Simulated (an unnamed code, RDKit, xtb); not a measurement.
# GaGeHOF: from the formula to a structure, part 2 of 2

Task: start from the formula GaGeHOF (odd number of electrons), draw up candidate structures, narrow them down in stages, and characterise the one that lies lowest at 298.15 K.

xtb, the unnamed code and PySCF; isolated molecules. Earlier steps stand in the parts before.

## Step 10: The final energy

Single points at CCSD(T)/def2-SVP + MP2/def2-TZVPP - MP2/def2-SVP on the refined geometries decide the order.

c226, CCSD(T)/def2-SVP:

The input, input.yaml:

```yaml
crystal:
  periodic: [false, false, false]
  atoms:
    - {symbol: F, position_ang: [-1.179249, -0.036374, -0.540044]}
    - {symbol: Ga, position_ang: [0.605886, 0.943369, -0.324131]}
    - {symbol: Ge, position_ang: [-0.874935, -1.887646, 0.068148]}
    - {symbol: O, position_ang: [0.896030, -0.977223, 0.302128]}
    - {symbol: H, position_ang: [1.681469, -1.427336, 0.641739]}
basis:
  gaussian: {orbitals: def2-SVP}
magnetization: {spin_polarized: true, initial_magnetization: 1}
correlation: {method: ccsd_t, frozen_orbitals: {Ga: 9, Ge: 9, H: 0, F: 1, O: 1}}
scf: {omitted_lower_state_checks: [cluster_reference]}
```

Command:

```console
$ dft run input.yaml --threads 2 --pin off --max-ram 4350MiB --events-out events.jsonl --progress --plain --runs-dir runs
```

The program printed, shortened:

```text
Warning: RAYON_NUM_THREADS=2 ignored (pool sized by the plan → 2); use --threads N
Functional definition: HF
  name "HF"
[...]
940 factors; integrals over basis functions are off by at most 4.7e-4 eV
[...]
mean field -113551.09297535 eV, -4172.9256991488 hartree, gradient 9.0e-6 eV, S^2 0.769003; 2 other end points of the search recorded, 0 dependent functions left out
20 core orbitals not correlated: weight in the atoms' cores, before any rotation towards them, 1.000 or more for the frozen orbitals, at most 0.000 for the correlated occupied ones
reference -113551.09297535 eV, -4172.9256991488 hartree; 21, 20 occupied and 56, 57 virtual orbitals, 940 factors
second order -20.80844372 eV of doubles, -0.00000000 eV of singles
cycle   1  -20.02722414 eV  change    7.8e-1 eV  update   1.3e-1
[...]
cycle  10  -20.85825411 eV  change    8.9e-6 eV  update   4.4e-5
perturbative correction -0.57287055 eV, -0.0210526042 hartree
Total energy: -113572.52410000 eV, -4173.7132784532 hartree
Checks for a lower state left out: cluster_reference
```

Run time: 18 s. Hardware: 2 threads of Intel Xeon 6975P-C (Granite Rapids), shared host; peak memory 0.76 GiB.

## Step 11: c226 at MP2/def2-TZVPP

input.yaml, as its differences from that of step 10:

```diff
@@ -9,5 +9,4 @@
 basis:
-  gaussian: {orbitals: def2-SVP}
+  gaussian: {orbitals: def2-TZVPP}
 magnetization: {spin_polarized: true, initial_magnetization: 1}
-correlation: {method: ccsd_t, frozen_orbitals: {Ga: 9, Ge: 9, H: 0, F: 1, O: 1}}
-scf: {omitted_lower_state_checks: [cluster_reference]}
+correlation: {method: mp2, frozen_orbitals: {Ga: 9, Ge: 9, H: 0, F: 1, O: 1}}
```

Command:

```console
$ dft run input.yaml --threads 2 --pin off --max-ram 4350MiB --events-out events.jsonl --progress --plain --runs-dir runs
```

The program printed:

```text
Warning: RAYON_NUM_THREADS=2 ignored (pool sized by the plan → 2); use --threads N
Functional definition: HF
  name "HF"
  exchange = exact_x
  correlation = 0
1137 factors; integrals over basis functions are off by at most 8.9e-4 eV
mean field evaluation 1: about -113567.0099 eV, gradient 3.2e1 eV
mean field evaluation 2: about -113567.0184 eV, gradient 3.2e1 eV
mean field evaluation 4: about -113570.9521 eV, gradient 2.2e0 eV
mean field evaluation 8: about -113571.0251 eV, gradient 1.9e-1 eV
mean field evaluation 16: about -113571.0204 eV, gradient 2.1e-1 eV
mean field -113571.02608204 eV, -4173.6582273087 hartree, gradient 4.1e-6 eV, S^2 0.773145; 3 other end points of the search recorded, 0 dependent functions left out
20 core orbitals not correlated: weight in the atoms' cores, before any rotation towards them, 1.000 or more for the frozen orbitals, at most 0.000 for the correlated occupied ones
reference -113571.02608204 eV, -4173.6582273087 hartree; 21, 20 occupied and 131, 132 virtual orbitals, 1137 factors
second order -24.83143157 eV of doubles, -0.00000000 eV of singles
Total energy: -113595.85751361 eV, -4174.5707655876 hartree
```

Wall time 8.4 s (2 threads of Intel Xeon 6975P-C (Granite Rapids), shared host).

## Step 12: c870a at CCSD(T)/def2-SVP

The input, input.yaml:

```yaml
basis:
  gaussian: {orbitals: def2-SVP}
crystal:
  periodic: [false, false, false]
  atoms:
    - {symbol: F, position_ang: [-1.356025, -1.153130, -2.028600]}
    - {symbol: Ga, position_ang: [-2.851818, 1.457985, 0.262306]}
    - {symbol: Ge, position_ang: [-0.640426, 0.454944, -2.178108]}
    - {symbol: O, position_ang: [-1.504694, 1.426451, -0.984632]}
    - {symbol: H, position_ang: [0.861101, 0.276200, -1.720753]}
magnetization: {spin_polarized: true, initial_magnetization: 1}
correlation: {method: ccsd_t, frozen_orbitals: {Ga: 9, Ge: 9, H: 0, F: 1, O: 1}}
scf: {omitted_lower_state_checks: [cluster_reference]}
```

Command:

```console
$ dft run input.yaml --threads 2 --pin off --max-ram 4350MiB --events-out events.jsonl --progress --plain --runs-dir runs
```

The program printed, shortened:

```text
Warning: RAYON_NUM_THREADS=2 ignored (pool sized by the plan → 2); use --threads N
Functional definition: HF
  name "HF"
[...]
939 factors; integrals over basis functions are off by at most 1.3e-3 eV
[...]
mean field -113550.87498008 eV, -4172.9176879705 hartree, gradient 2.4e-6 eV, S^2 0.758557; 6 other end points of the search recorded, 0 dependent functions left out
20 core orbitals not correlated: weight in the atoms' cores, before any rotation towards them, 1.000 or more for the frozen orbitals, at most 0.000 for the correlated occupied ones
reference -113550.87498008 eV, -4172.9176879705 hartree; 21, 20 occupied and 56, 57 virtual orbitals, 939 factors
second order -20.94717250 eV of doubles, -0.00000000 eV of singles
cycle   1  -19.96565658 eV  change    9.8e-1 eV  update   1.4e-1
[...]
cycle  11  -20.84877137 eV  change    1.7e-5 eV  update   3.1e-5
perturbative correction -0.59516459 eV, -0.0218718952 hartree
Total energy: -113572.31891604 eV, -4173.7057380818 hartree
Checks for a lower state left out: cluster_reference
```

It took 20 s on 2 threads of Intel Xeon 6975P-C (Granite Rapids), shared host; peak memory 0.76 GiB.

## Step 13: The ranking

Energies in kcal/mol from c870a; G adds the thermal terms to the CCSD(T)/def2-SVP + MP2/def2-TZVPP - MP2/def2-SVP energy.

```csv
label,SMILES,spin,B3LYP-D3(BJ)/def2-SVP,HF/def2-SVP,MP2/def2-SVP,CCSD(T)/def2-SVP + MP2/def2-TZVPP - MP2/def2-SVP,G,share at equilibrium,T1
c870a,[F][GeH][O][Ga],doublet,0.0,0.0,0.0,0.0,0.0,91.5 %,0.017
c226,[OH]1[Ga][F][Ge]1 ‡,doublet,-7.5,-5.0,-1.8,-1.1,1.4,8.1 %,0.014
c739d,[O]1[GaH][F][Ge]1 ‡,doublet,2.8,5.7,-0.5,2.5,3.3,0.4 %,0.018
```

‡ marks the bonded skeleton alone, with all bonds drawn single: no Lewis structure was assigned that passes a check against the bond lengths.

Lowest found: c870a, `[F][GeH][O][Ga]`, a doublet of point group C1. Bond lengths: F1–Ge3 1.766 Å, Ga2–O4 1.836 Å, Ge3–O4 1.765 Å, Ge3–H5 1.580 Å. Angles: F1–Ge3–O4 104.2°, Ga2–O4–Ge3 145.9°, F1–Ge3–H5 104.9°, O4–Ge3–H5 109.4°.

```xyz
5

F    -1.3560   -1.1531   -2.0286
Ga   -2.8518    1.4580    0.2623
Ge   -0.6404    0.4549   -2.1781
O    -1.5047    1.4265   -0.9846
H     0.8611    0.2762   -1.7208
```

## Step 14: Density, orbitals and dipole (PBE0/def2-TZVPD)

The input, input.yaml:

```yaml
crystal:
  periodic: [false, false, false]
  atoms:
    - {symbol: F, position_ang: [-1.356025, -1.153130, -2.028600]}
    - {symbol: Ga, position_ang: [-2.851818, 1.457985, 0.262306]}
    - {symbol: Ge, position_ang: [-0.640426, 0.454944, -2.178108]}
    - {symbol: O, position_ang: [-1.504694, 1.426451, -0.984632]}
    - {symbol: H, position_ang: [0.861101, 0.276200, -1.720753]}
basis:
  gaussian: {orbitals: def2-TZVPD}
magnetization: {spin_polarized: true, initial_magnetization: 1}
hamiltonian: {xc: {name: PBE0}}
output: {forces: true, orbitals: {seedname: orbitals}}
```

Command:

```console
$ dft run input.yaml --threads 2 --pin off --max-ram 4350MiB --events-out events.jsonl --progress --plain --runs-dir runs
```

The program printed, shortened:

```text
Warning: RAYON_NUM_THREADS=2 ignored (pool sized by the plan → 2); use --threads N
Functional definition: PBE0
  name "PBE0"
[...]
1282 factors; their error is unknown
[...]
mean field -113661.44859342 eV, -4176.9811933113 hartree, gradient 8.2e-5 eV, S^2 0.753745; 0 other end points of the search recorded, 0 dependent functions left out
[...]
reference -113661.44863002 eV, -4176.9811946561 hartree; 41, 40 occupied and 156, 157 virtual orbitals, 1282 factors
Total energy: -113661.44863002 eV, -4176.9811946561 hartree
Atom 0 at    -1.356025    -1.153130    -2.028600 Å, force     0.121699     0.172981    -0.053022 eV/Å
Atom 1 at    -2.851818     1.457985     0.262306 Å, force     0.159753    -0.007008    -0.155610 eV/Å
Atom 2 at    -0.640426     0.454944    -2.178108 Å, force    -0.223626     0.059568     0.489847 eV/Å
Atom 3 at    -1.504694     1.426451    -0.984632 Å, force     0.090636    -0.222366    -0.206499 eV/Å
Atom 4 at     0.861101     0.276200    -1.720753 Å, force    -0.148463    -0.003176    -0.074716 eV/Å
Dipole moment:    -0.041653     0.337363     0.149037 e Å
```

Run time: 8.1 s. Hardware: 2 threads of Intel Xeon 6975P-C (Granite Rapids), shared host; peak memory 0.84 GiB.

## Step 15: Frequencies after a tight-binding relaxation (GFN2-xTB)

The input, start.xyz:

```xyz
5
c870a
F     -1.356025    -1.153130    -2.028600
Ga    -2.851818     1.457985     0.262306
Ge    -0.640426     0.454944    -2.178108
O     -1.504694     1.426451    -0.984632
H      0.861101     0.276200    -1.720753
```

Command:

```console
$ xtb start.xyz --gfn 2 --ohess tight --uhf 1
```

The program printed, shortened:

```text
* xtb version 6.7.1
[...]
          :  # basis functions                  29          :
[...]
          :  # electrons                        21          :
[...]
          :  Hamiltonian                  GFN2-xTB          :
[...]
          :  net charge                          0          :
          :  unpaired electrons                  1          :
[...]
   *** convergence criteria satisfied after 13 iterations ***
[...]
   *** GEOMETRY OPTIMIZATION CONVERGED AFTER 20 ITERATIONS ***
[...]
   *** convergence criteria satisfied after 3 iterations ***
[...]
         ::                     SUMMARY                     ::
         :::::::::::::::::::::::::::::::::::::::::::::::::::::
         :: total energy             -12.555154233038 Eh    ::
         :: gradient norm              0.000211925856 Eh/a0 ::
         :: HOMO-LUMO gap              4.886230305219 eV    ::
         ::.................................................::
         :: SCC energy               -12.564351062522 Eh    ::
         :: -> isotropic ES            0.036764394768 Eh    ::
         :: -> anisotropic ES          0.000814594229 Eh    ::
         :: -> anisotropic XC         -0.000586463341 Eh    ::
         :: -> dispersion             -0.003124440528 Eh    ::
         :: repulsion energy           0.009196829484 Eh    ::
         :: add. restraining           0.000000000000 Eh    ::
         :: total charge               0.000000000000 e     ::
         :::::::::::::::::::::::::::::::::::::::::::::::::::::
[...]
        11        1.0000           -0.3560739              -9.6893 (HOMO)
        12                         -0.1765083              -4.8030 (LUMO)
[...]
     #   Z          covCN         q      C6AA      α(0)
     1   9 F        0.708    -0.315    12.508     4.176
     2  31 Ga       0.768     0.412   319.229    45.703
     3  32 Ge       2.318     0.390   228.058    30.554
     4   8 O        1.534    -0.486    22.687     6.425
     5   1 H        0.817    -0.000     3.110     2.768
[...]
          | TOTAL ENERGY              -12.555154233037 Eh   |
          | TOTAL ENTHALPY            -12.540017850235 Eh   |
          | TOTAL FREE ENERGY         -12.579575539178 Eh   |
          | GRADIENT NORM               0.000211858863 Eh/α |
[...]
```

## Step 16: The cation at the same geometry (PBE0/def2-TZVPD)

input.yaml, as its differences from that of step 14:

```diff
@@ -9,5 +9,6 @@
 basis:
-  gaussian: {orbitals: def2-TZVPD}
-magnetization: {spin_polarized: true, initial_magnetization: 1}
-hamiltonian: {xc: {name: PBE0}}
-output: {forces: true, orbitals: {seedname: orbitals}}
+  gaussian:
+    orbitals: def2-TZVPD
+total_charge: 1
+hamiltonian:
+  xc: {name: PBE0}
```

Command:

```console
$ dft run input.yaml --threads 2 --pin off --max-ram 4350MiB --events-out events.jsonl --progress --plain --runs-dir runs
```

The program printed:

```text
Warning: RAYON_NUM_THREADS=2 ignored (pool sized by the plan → 2); use --threads N
Functional definition: PBE0
  name "PBE0"
  parameter a = 0.25
  parameter kappa = 0.804
  parameter beta = 0.06672455060314922
  exchange = (1 - a)*pbe_x(kappa = kappa, mu = beta*pi^2/3) + a*exact_x
  correlation = pbe_c(beta = beta)
1282 factors; their error is unknown
mean field evaluation 1: about -113628.9612 eV, gradient 1.2e2 eV
mean field evaluation 2: about -113400.9577 eV, gradient 2.9e2 eV
mean field evaluation 4: about -113645.7087 eV, gradient 5.0e1 eV
mean field evaluation 8: about -113652.5438 eV, gradient 1.1e0 eV
mean field evaluation 16: about -113652.9606 eV, gradient 2.1e-3 eV
mean field -113652.96064549 eV, -4176.6692669783 hartree, gradient 6.1e-5 eV, S^2 0.000000; 0 other end points of the search recorded, 0 dependent functions left out
reference -113652.96068098 eV, -4176.6692682825 hartree; 40, 40 occupied and 157, 157 virtual orbitals, 1282 factors
Total energy: -113652.96068098 eV, -4176.6692682825 hartree
```

Run time: 3.6 s. Hardware: 2 threads of Intel Xeon 6975P-C (Granite Rapids), shared host.

Difference from the parent: 8.49 eV. Only this spin of the product was run; a higher spin can lie lower.

## Step 17: The anion at the same geometry (PBE0/def2-TZVPD)

input.yaml, as its differences from that of step 16:

```diff
@@ -11,4 +11,6 @@
     orbitals: def2-TZVPD
-total_charge: 1
+total_charge: -1
 hamiltonian:
   xc: {name: PBE0}
+scf:
+  lower_state_search: "off"
```

Command:

```console
$ dft run input.yaml --threads 2 --pin off --max-ram 4350MiB --events-out events.jsonl --progress --plain --runs-dir runs
```

The program printed, shortened:

```text
Warning: RAYON_NUM_THREADS=2 ignored (pool sized by the plan → 2); use --threads N
Functional definition: PBE0
  name "PBE0"
[...]
1282 factors; their error is unknown
[...]
mean field -113662.75294339 eV, -4177.0291272884 hartree, gradient 8.4e-6 eV, S^2 0.000000; 0 other end points of the search recorded, 0 dependent functions left out
reference -113662.75297692 eV, -4177.0291285206 hartree; 41, 41 occupied and 156, 156 virtual orbitals, 1282 factors
Total energy: -113662.75297692 eV, -4177.0291285206 hartree
Checks for a lower state left out: stability, starts, cluster_reference, orbital_swaps, neighbouring_geometries, increment
```

It took 2.3 s on 2 threads of Intel Xeon 6975P-C (Granite Rapids), shared host.

Parent less the species with the added electron: 1.30 eV.

## Step 18: The quartet at the same geometry (PBE0/def2-TZVPD)

input.yaml, as its differences from that of step 17:

```diff
@@ -11,6 +11,6 @@
     orbitals: def2-TZVPD
-total_charge: -1
+magnetization:
+  spin_polarized: true
+  initial_magnetization: 3
 hamiltonian:
   xc: {name: PBE0}
-scf:
-  lower_state_search: "off"
```

Command:

```console
$ dft run input.yaml --threads 2 --pin off --max-ram 4350MiB --events-out events.jsonl --progress --plain --runs-dir runs
```

The program printed:

```text
Warning: RAYON_NUM_THREADS=2 ignored (pool sized by the plan → 2); use --threads N
Functional definition: PBE0
  name "PBE0"
  parameter a = 0.25
  parameter kappa = 0.804
  parameter beta = 0.06672455060314922
  exchange = (1 - a)*pbe_x(kappa = kappa, mu = beta*pi^2/3) + a*exact_x
  correlation = pbe_c(beta = beta)
1282 factors; their error is unknown
mean field evaluation 1: about -113648.4531 eV, gradient 5.2e1 eV
mean field evaluation 2: about -113572.9144 eV, gradient 1.3e2 eV
mean field evaluation 4: about -113656.6946 eV, gradient 1.4e1 eV
mean field evaluation 8: about -113657.2839 eV, gradient 9.8e-2 eV
mean field evaluation 16: about -113657.6982 eV, gradient 9.1e-4 eV
mean field evaluation 32: about -113657.6119 eV, gradient 2.5e0 eV
mean field -113657.69825099 eV, -4176.8433707690 hartree, gradient 6.0e-6 eV, S^2 3.757151; 3 other end points of the search recorded, 0 dependent functions left out
reference -113657.69828757 eV, -4176.8433721132 hartree; 42, 39 occupied and 155, 158 virtual orbitals, 1282 factors
Total energy: -113657.69828757 eV, -4176.8433721132 hartree
```

Wall time 29 s (2 threads of Intel Xeon 6975P-C (Granite Rapids), shared host); peak memory 1.2 GiB.

It lies 3.75 eV above the doublet.

## Step 19: Results

This closing draws on all 2 parts.

| quantity | value |
| --- | --- |
| lowest structure found | [F][GeH][O][Ga], doublet, C1 |
| next finalist | [OH]1[Ga][F][Ge]1 ‡, doublet, 1.4 kcal/mol higher in G |
| share at equilibrium, among the finalists | 91.5 % |
| funnel | 62 starts, 25 minima at GFN2-xTB, 16 screening runs, 2 rescued, 6 relaxed, 3 ranked |
| harmonic wavenumbers, lowest and highest (B3LYP-D3(BJ)/def2-SVP) | 32 and 1886 cm⁻¹ |
| rotational constants, same geometry | 0.2978, 0.03536, 0.03183 cm⁻¹ |
| dipole moment (PBE0/def2-TZVPD) | 1.78 D |
| HOMO energy (highest over α and β) (PBE0/def2-TZVPD) | -6.46 eV |
| LUMO energy (lowest over α and β) (PBE0/def2-TZVPD) | -3.10 eV |
| vertical ionisation energy (to the singlet cation) | 8.49 eV |
| vertical electron affinity | 1.30 eV |
| vertical quartet less doublet | +3.75 eV |

`[F][GeH][O][Ga]` comes out lowest. Its margin of 1.4 kcal/mol is inside the likely error of CCSD(T)/def2-SVP + MP2/def2-TZVPP - MP2/def2-SVP with harmonic terms (about 1.5 kcal/mol), so the order of the first two is not settled. The thermal terms turn the order: in electronic energy alone `[OH]1[Ga][F][Ge]1` ‡ is lowest. With modes this soft, harmonic terms can't settle so small a difference. B3LYP-D3(BJ)/def2-SVP, HF/def2-SVP and MP2/def2-SVP favour the doublet [OH]1[Ga][F][Ge]1 ‡. 6 minima inside the window were never screened. The search is not exhaustive (a finite list of starts, one conformer a finalist), so a lower isomer can't be ruled out.

‡ marks the bonded skeleton alone, with all bonds drawn single: no Lewis structure was assigned that passes a check against the bond lengths.
